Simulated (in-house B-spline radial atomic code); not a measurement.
# Rg⁵⁸⁺: excited configurations

Aim: the energies of several excited configurations of Rg⁵⁸⁺ above a reference configuration, each from its own self-consistent run.

Method: Dirac-Hartree-Fock, average of configuration, Fermi nucleus, basis-set limit. Code: in-house B-spline radial atomic code version 1.

**1. The system**

- element: roentgenium (Z = 111)
- charge: +58
- electrons: 53
- configuration: [Kr] 4d10 4f7
- Hamiltonian: Dirac-Coulomb
- nucleus: Fermi, rms radius 6.052 fm

The outer shells:

[Kr] 4d10 4f7
```
[Kr] core
4d [↑↓][↑↓][↑↓][↑↓][↑↓]
4f [↑ ][↑ ][↑ ][↑ ][↑ ][↑ ][↑ ]
```

The boxes draw the filling by Hund's rule, which heavy ions in jj coupling don't follow; these runs average over all states of the configuration.

The configuration is taken from the isoelectronic series, and need not be the lowest at this charge.

Settings of the run:

```ini
Z = 111
electrons = 53.0
configuration = [Kr] 4d10 4f7
hamiltonian = dirac
method = hf
spin_polarised = False
nucleus = fermi
rms_radius = 6.0522139476378785
mass_number = 282
atomic_mass = 282.169343
speed_of_light = 137.035999084
```

The reference is known from an earlier run: -43765.456191 hartree in all. Up to eight levels, counted from the top:

```
orbital  occupation  energy (eV)  <r> (bohr)
  3d5/2           6     -8923.55      0.1110
  4s1/2           2     -5605.53      0.2260
  4p1/2           2     -5365.62      0.2210
  4p3/2           4     -4576.10      0.2571
  4d3/2           4     -4207.83      0.2462
  4d5/2           6     -4072.38      0.2556
  4f5/2           3     -3635.51      0.2305
  4f7/2           4     -3593.96      0.2348
```

**2. Configuration [Kr] 4d10 4f6 6g1**

Settings: those of step 1 with these lines changed.

```diff
@@ -2,3 +2,3 @@
 electrons = 53.0
-configuration = [Kr] 4d10 4f7
+configuration = [Kr] 4d10 4f6 6g1
 hamiltonian = dirac
```

Results of the run (chosen fields of its result record, rounded):

```text
{
  "status": "converged",
  "scf [iteration, energy, orbital gradient]": [
    [1, -43509.198542, 11.0],
    [2, -43676.7192819, 1.58],
    [3, -43682.1043656, 0.628],
    [4, -43682.9885514, 0.248],
    [5, -43683.1533895, 0.0518],
    [6, -43683.160057, 0.000738],
    [7, -43683.1600582, 9.55e-06],
    [8, -43683.1600582, 9.41e-08]
  ],
  "energy [hartree]": {"total": -43683.1600582, "kinetic": 62515.4340581, "nuclear": -114843.490601, "coulomb": 9176.4982468, "exact_exchange": -531.601762143},
  "breit [hartree]": {"gaunt": 83.35709, "retardation": -8.346193, "frequency_dependence": -2.443839},
  "qed [hartree]": {"uehling": -28.87338, "wichmann_kroll": 1.815381},
  "recoil [hartree]": 0.04301435,
  "orbitals [hartree, bohr; first row names the columns]": [
    ["name", "occ", "eps", "<r>"],
    ["1s1/2", 2.0, -7010.8534, 0.0099939],
    ["2s1/2", 2.0, -1513.4503, 0.04097],
    ["2p1/2", 2.0, -1474.6118, 0.031915],
    ["2p3/2", 4.0, -1095.5938, 0.045073],
    ["3s1/2", 2.0, -485.90086, 0.10795],
    ["3p1/2", 2.0, -467.58026, 0.099923],
    ["3p3/2", 4.0, -374.35431, 0.1227],
    ["3d3/2", 4.0, -346.516, 0.10467],
    ["3d5/2", 6.0, -330.41879, 0.11088],
    ["4s1/2", 2.0, -207.88778, 0.22544],
    ["4p1/2", 2.0, -199.08671, 0.2204],
    ["4p3/2", 4.0, -169.86188, 0.25622],
    ["4d3/2", 4.0, -156.36558, 0.24514],
    ["4d5/2", 6.0, -151.33908, 0.25452],
    ["4f5/2", 2.5714, -135.53325, 0.22914],
    ["4f7/2", 3.4286, -133.9845, 0.23333],
    ["6g7/2", 0.44444, -50.385084, 0.70138],
    ["6g9/2", 0.55556, -50.265475, 0.70403]
  ],
  "sum_r [bohr^k]": {"-1": 1035.433, "1": 8.85287, "2": 2.445083},
  "energy_minus_base [hartree]": 82.2961326
}
```

Run time: 0.83 s. Hardware: 1 thread, shared host.

energy_minus_base is the energy less that of the reference run.

**3. Run with [Kr] 4d9 4f7 5p1**

Settings: those of step 2 with these lines changed.

```diff
@@ -2,3 +2,3 @@
 electrons = 53.0
-configuration = [Kr] 4d10 4f6 6g1
+configuration = [Kr] 4d9 4f7 5p1
 hamiltonian = dirac
```

Results of the run:

```text
{
  "status": "converged",
  "scf [iteration, energy, orbital gradient]": [
    [1, -43534.9700896, 12.0],
    [2, -43705.5214281, 1.84],
    [3, -43711.7974809, 0.719],
    [4, -43712.7990169, 0.284],
    [5, -43712.9778139, 0.063],
    [6, -43712.9860963, 0.00103],
    [7, -43712.9860983, 7.54e-06],
    [8, -43712.9860983, 7.84e-08]
  ],
  "energy [hartree]": {"total": -43712.9860983, "kinetic": 62557.963445, "nuclear": -114965.525358, "coulomb": 9224.41674642, "exact_exchange": -529.84093172},
  "breit [hartree]": {"gaunt": 83.39283, "retardation": -8.35234, "frequency_dependence": -2.449676},
  "qed [hartree]": {"uehling": -28.8798, "wichmann_kroll": 1.81589},
  "recoil [hartree]": 0.04294619,
  "orbitals [hartree, bohr; first row names the columns]": [
    ["name", "occ", "eps", "<r>"],
    ["1s1/2", 2.0, -7009.8508, 0.009994],
    ["2s1/2", 2.0, -1512.5226, 0.040968],
    ["2p1/2", 2.0, -1473.6946, 0.031913],
    ["2p3/2", 4.0, -1094.6546, 0.045068],
    ["3s1/2", 2.0, -484.80953, 0.10795],
    ["3p1/2", 2.0, -466.50928, 0.09992],
    ["3p3/2", 4.0, -373.28763, 0.12271],
    ["3d3/2", 4.0, -345.4405, 0.1048],
    ["3d5/2", 6.0, -329.33792, 0.11103],
    ["4s1/2", 2.0, -206.95777, 0.2256],
    ["4p1/2", 2.0, -198.12596, 0.22056],
    ["4p3/2", 4.0, -168.97521, 0.25655],
    ["4d3/2", 3.6, -155.57713, 0.24539],
    ["4d5/2", 5.4, -150.56926, 0.25475],
    ["4f5/2", 3.0, -134.5602, 0.22962],
    ["4f7/2", 4.0, -133.02096, 0.23382],
    ["5p1/2", 0.33333, -106.67608, 0.40347],
    ["5p3/2", 0.66667, -95.302683, 0.4536]
  ],
  "sum_r [bohr^k]": {"-1": 1036.533, "1": 8.576563, "2": 2.093444},
  "energy_minus_base [hartree]": 52.4700925
}
```

It took 0.71 s on 1 thread, shared host.

**4. [Kr] 4d10 4f6 8g1**

Settings: those of step 3 with these lines changed.

```diff
@@ -2,3 +2,3 @@
 electrons = 53.0
-configuration = [Kr] 4d9 4f7 5p1
+configuration = [Kr] 4d10 4f6 8g1
 hamiltonian = dirac
```

Results of the run:

```text
{
  "status": "converged",
  "scf [iteration, energy, orbital gradient]": [
    [1, -43486.730153, 11.0],
    [2, -43654.5710826, 1.58],
    [3, -43659.9033861, 0.628],
    [4, -43660.7808262, 0.249],
    [5, -43660.945004, 0.0516],
    [6, -43660.9515655, 0.000737],
    [7, -43660.9515667, 9.67e-06],
    [8, -43660.9515667, 8.31e-08]
  ],
  "energy [hartree]": {"total": -43660.9515667, "kinetic": 62493.3892442, "nuclear": -114760.468321, "coulomb": 9137.48761305, "exact_exchange": -531.360103028},
  "breit [hartree]": {"gaunt": 83.35573, "retardation": -8.345515, "frequency_dependence": -2.443981},
  "qed [hartree]": {"uehling": -28.87353, "wichmann_kroll": 1.815391},
  "recoil [hartree]": 0.04298074,
  "orbitals [hartree, bohr; first row names the columns]": [
    ["name", "occ", "eps", "<r>"],
    ["1s1/2", 2.0, -7011.603, 0.0099939],
    ["2s1/2", 2.0, -1514.2041, 0.04097],
    ["2p1/2", 2.0, -1475.3643, 0.031915],
    ["2p3/2", 4.0, -1096.3483, 0.045073],
    ["3s1/2", 2.0, -486.66286, 0.10795],
    ["3p1/2", 2.0, -468.34142, 0.099924],
    ["3p3/2", 4.0, -375.11669, 0.1227],
    ["3d3/2", 4.0, -347.27715, 0.10467],
    ["3d5/2", 6.0, -331.18039, 0.11088],
    ["4s1/2", 2.0, -208.62991, 0.2254],
    ["4p1/2", 2.0, -199.82949, 0.22036],
    ["4p3/2", 4.0, -170.58712, 0.25613],
    ["4d3/2", 4.0, -157.09397, 0.24505],
    ["4d5/2", 6.0, -152.06304, 0.25441],
    ["4f5/2", 2.5714, -136.26781, 0.22903],
    ["4f7/2", 3.4286, -134.71762, 0.23321],
    ["8g7/2", 0.44444, -28.139056, 1.3983],
    ["8g9/2", 0.55556, -28.084381, 1.4017]
  ],
  "sum_r [bohr^k]": {"-1": 1034.685, "1": 9.548017, "2": 4.105146},
  "energy_minus_base [hartree]": 104.504624
}
```

Wall time 0.91 s (1 thread, shared host).

Radial density 4πr²n(r) and radial functions P(r) = rR(r):

```
r (bohr)      4πr²n   4f7/2    8g9/2
 0.00127      87.36  0.0000   0.0000
 0.00197      126.8  0.0000   0.0000
 0.00304      167.7  0.0000   0.0000
 0.00469      195.9  0.0001   0.0000
 0.00724      194.6  0.0003   0.0000
  0.0112      171.1  0.0017   0.0000
  0.0173      174.6  0.0081   0.0001
  0.0267      217.4  0.0351   0.0005
  0.0412      206.3  0.1351   0.0035
  0.0636      189.8  0.4380   0.0197
  0.0982      214.4  1.1099   0.0904
   0.152      125.6  1.9849   0.3076
   0.234      132.0  2.1466   0.6098
   0.362      37.72  1.1254   0.2386
   0.559      1.293  0.1964  -0.6859
   0.863     0.4815  0.0061   0.6897
    1.33     0.4239  0.0000  -0.6451
    2.06     0.2965  0.0000  -0.5470
    3.18  5.434e-05  0.0000  -0.0074
    4.91  1.139e-09  0.0000   0.0000
```

On the record's full grid the radial density has clear maxima near r = 0.0058, 0.033, 0.098, 0.23, 0.86, 1.7 bohr.

X-ray form factor of the spherical density:

```
sinθ/λ (1/Å)  f (electrons)
           0         53.000
         0.1         52.708
         0.2         51.943
         0.3         50.939
         0.4         49.860
         0.6         47.409
         0.8         44.190
           1         40.501
         1.4         32.947
         1.8         26.241
         2.5         18.541
           4         12.149
           6          7.261
```

**5. Configuration [Kr] 4d9 4f7 6f1**

Settings: those of step 4 with these lines changed.

```diff
@@ -2,3 +2,3 @@
 electrons = 53.0
-configuration = [Kr] 4d10 4f6 8g1
+configuration = [Kr] 4d9 4f7 6f1
 hamiltonian = dirac
```

Results of the run:

```text
{
  "status": "converged",
  "scf [iteration, energy, orbital gradient]": [
    [1, -43487.9055166, 12.0],
    [2, -43660.7406927, 1.84],
    [3, -43666.5913051, 0.726],
    [4, -43667.5429773, 0.29],
    [5, -43667.7175476, 0.0621],
    [6, -43667.7250063, 0.000862],
    [7, -43667.7250078, 7.38e-06],
    [8, -43667.7250078, 1.04e-07]
  ],
  "energy [hartree]": {"total": -43667.7250078, "kinetic": 62493.9430489, "nuclear": -114811.282425, "coulomb": 9178.65792278, "exact_exchange": -529.043554938},
  "breit [hartree]": {"gaunt": 83.24604, "retardation": -8.331893, "frequency_dependence": -2.441894},
  "qed [hartree]": {"uehling": -28.87438, "wichmann_kroll": 1.81544},
  "recoil [hartree]": 0.04294548,
  "orbitals [hartree, bohr; first row names the columns]": [
    ["name", "occ", "eps", "<r>"],
    ["1s1/2", 2.0, -7011.1502, 0.0099939],
    ["2s1/2", 2.0, -1513.5955, 0.040965],
    ["2p1/2", 2.0, -1474.807, 0.031911],
    ["2p3/2", 4.0, -1095.6988, 0.045065],
    ["3s1/2", 2.0, -485.69132, 0.10794],
    ["3p1/2", 2.0, -467.39896, 0.09991],
    ["3p3/2", 4.0, -374.14802, 0.12269],
    ["3d3/2", 4.0, -346.33649, 0.10477],
    ["3d5/2", 6.0, -330.22379, 0.111],
    ["4s1/2", 2.0, -207.70792, 0.22553],
    ["4p1/2", 2.0, -198.8734, 0.22049],
    ["4p3/2", 4.0, -169.69431, 0.25638],
    ["4d3/2", 3.6, -156.32618, 0.24517],
    ["4d5/2", 5.4, -151.31151, 0.25454],
    ["4f5/2", 3.0, -135.32782, 0.22937],
    ["4f7/2", 4.0, -133.7863, 0.23356],
    ["6f5/2", 0.42857, -54.016278, 0.71823],
    ["6f7/2", 0.57143, -53.679375, 0.72359]
  ],
  "sum_r [bohr^k]": {"-1": 1035.143, "1": 8.855971, "2": 2.466088},
  "energy_minus_base [hartree]": 97.7311829
}
```

Wall time 0.75 s (1 thread, shared host).

**6. [Kr] 4d9 4f7 6d1**

Settings: those of step 5 with these lines changed.

```diff
@@ -2,3 +2,3 @@
 electrons = 53.0
-configuration = [Kr] 4d9 4f7 6f1
+configuration = [Kr] 4d9 4f7 6d1
 hamiltonian = dirac
```

Results of the run:

```text
{
  "status": "converged",
  "scf [iteration, energy, orbital gradient]": [
    [1, -43492.9393504, 12.0],
    [2, -43664.7518124, 1.95],
    [3, -43670.9760543, 0.761],
    [4, -43671.9736985, 0.299],
    [5, -43672.1525335, 0.0642],
    [6, -43672.1607459, 0.000981],
    [7, -43672.1607478, 6.61e-06],
    [8, -43672.1607478, 1.02e-07]
  ],
  "energy [hartree]": {"total": -43672.1607478, "kinetic": 62499.7772405, "nuclear": -114822.214461, "coulomb": 9179.34504666, "exact_exchange": -529.068574386},
  "breit [hartree]": {"gaunt": 83.27161, "retardation": -8.335664, "frequency_dependence": -2.442279},
  "qed [hartree]": {"uehling": -28.87413, "wichmann_kroll": 1.815425},
  "recoil [hartree]": 0.04295396,
  "orbitals [hartree, bohr; first row names the columns]": [
    ["name", "occ", "eps", "<r>"],
    ["1s1/2", 2.0, -7011.0499, 0.0099939],
    ["2s1/2", 2.0, -1513.5278, 0.040966],
    ["2p1/2", 2.0, -1474.7285, 0.031912],
    ["2p3/2", 4.0, -1095.6389, 0.045067],
    ["3s1/2", 2.0, -485.69158, 0.10794],
    ["3p1/2", 2.0, -467.39366, 0.099914],
    ["3p3/2", 4.0, -374.15053, 0.1227],
    ["3d3/2", 4.0, -346.33208, 0.10478],
    ["3d5/2", 6.0, -330.223, 0.11101],
    ["4s1/2", 2.0, -207.71326, 0.22552],
    ["4p1/2", 2.0, -198.87955, 0.22048],
    ["4p3/2", 4.0, -169.6948, 0.25637],
    ["4d3/2", 3.6, -156.33101, 0.24514],
    ["4d5/2", 5.4, -151.31571, 0.2545],
    ["4f5/2", 3.0, -135.33206, 0.22938],
    ["4f7/2", 4.0, -133.79023, 0.23357],
    ["6d3/2", 0.4, -58.903397, 0.7055],
    ["6d5/2", 0.6, -57.829721, 0.71947]
  ],
  "sum_r [bohr^k]": {"-1": 1035.242, "1": 8.848283, "2": 2.449031},
  "energy_minus_base [hartree]": 93.295443
}
```

Run time: 0.74 s. Hardware: 1 thread, shared host.

**7. Energies above the reference**

| net move | configuration | energy above the reference (eV) | largest <r> (bohr) |
| --- | --- | --- | --- |
| 4d → 5p | [Kr] 4d9 4f7 5p1 | 1427.78 | 0.454 |
| 4f → 6g | [Kr] 4d10 4f6 6g1 | 2239.39 | 0.704 |
| 4d → 6d | [Kr] 4d9 4f7 6d1 | 2538.70 | 0.719 |
| 4d → 6f | [Kr] 4d9 4f7 6f1 | 2659.40 | 0.724 |
| 4f → 8g | [Kr] 4d10 4f6 8g1 | 2843.72 | 1.40 |

Quantum defects of the promoted electron, δ = n − ζ/√(−2ε) with ζ = 59 and ε its orbital energy in hartree:

| promotion | δ |
| --- | --- |
| 4d → 5p | 0.809 |
| 4f → 6g | 0.119 |
| 4d → 6d | 0.534 |
| 4d → 6f | 0.313 |
| 4f → 8g | 0.131 |

The energies run from 1427.78 eV (4d → 5p) to 2843.72 eV (4f → 8g). Two partly filled shells share a symmetry and can mix in the average, which may lower the energy, for: 4d → 6d; 4d → 6f. These are averages over configurations, without correlation, not spectroscopic levels.
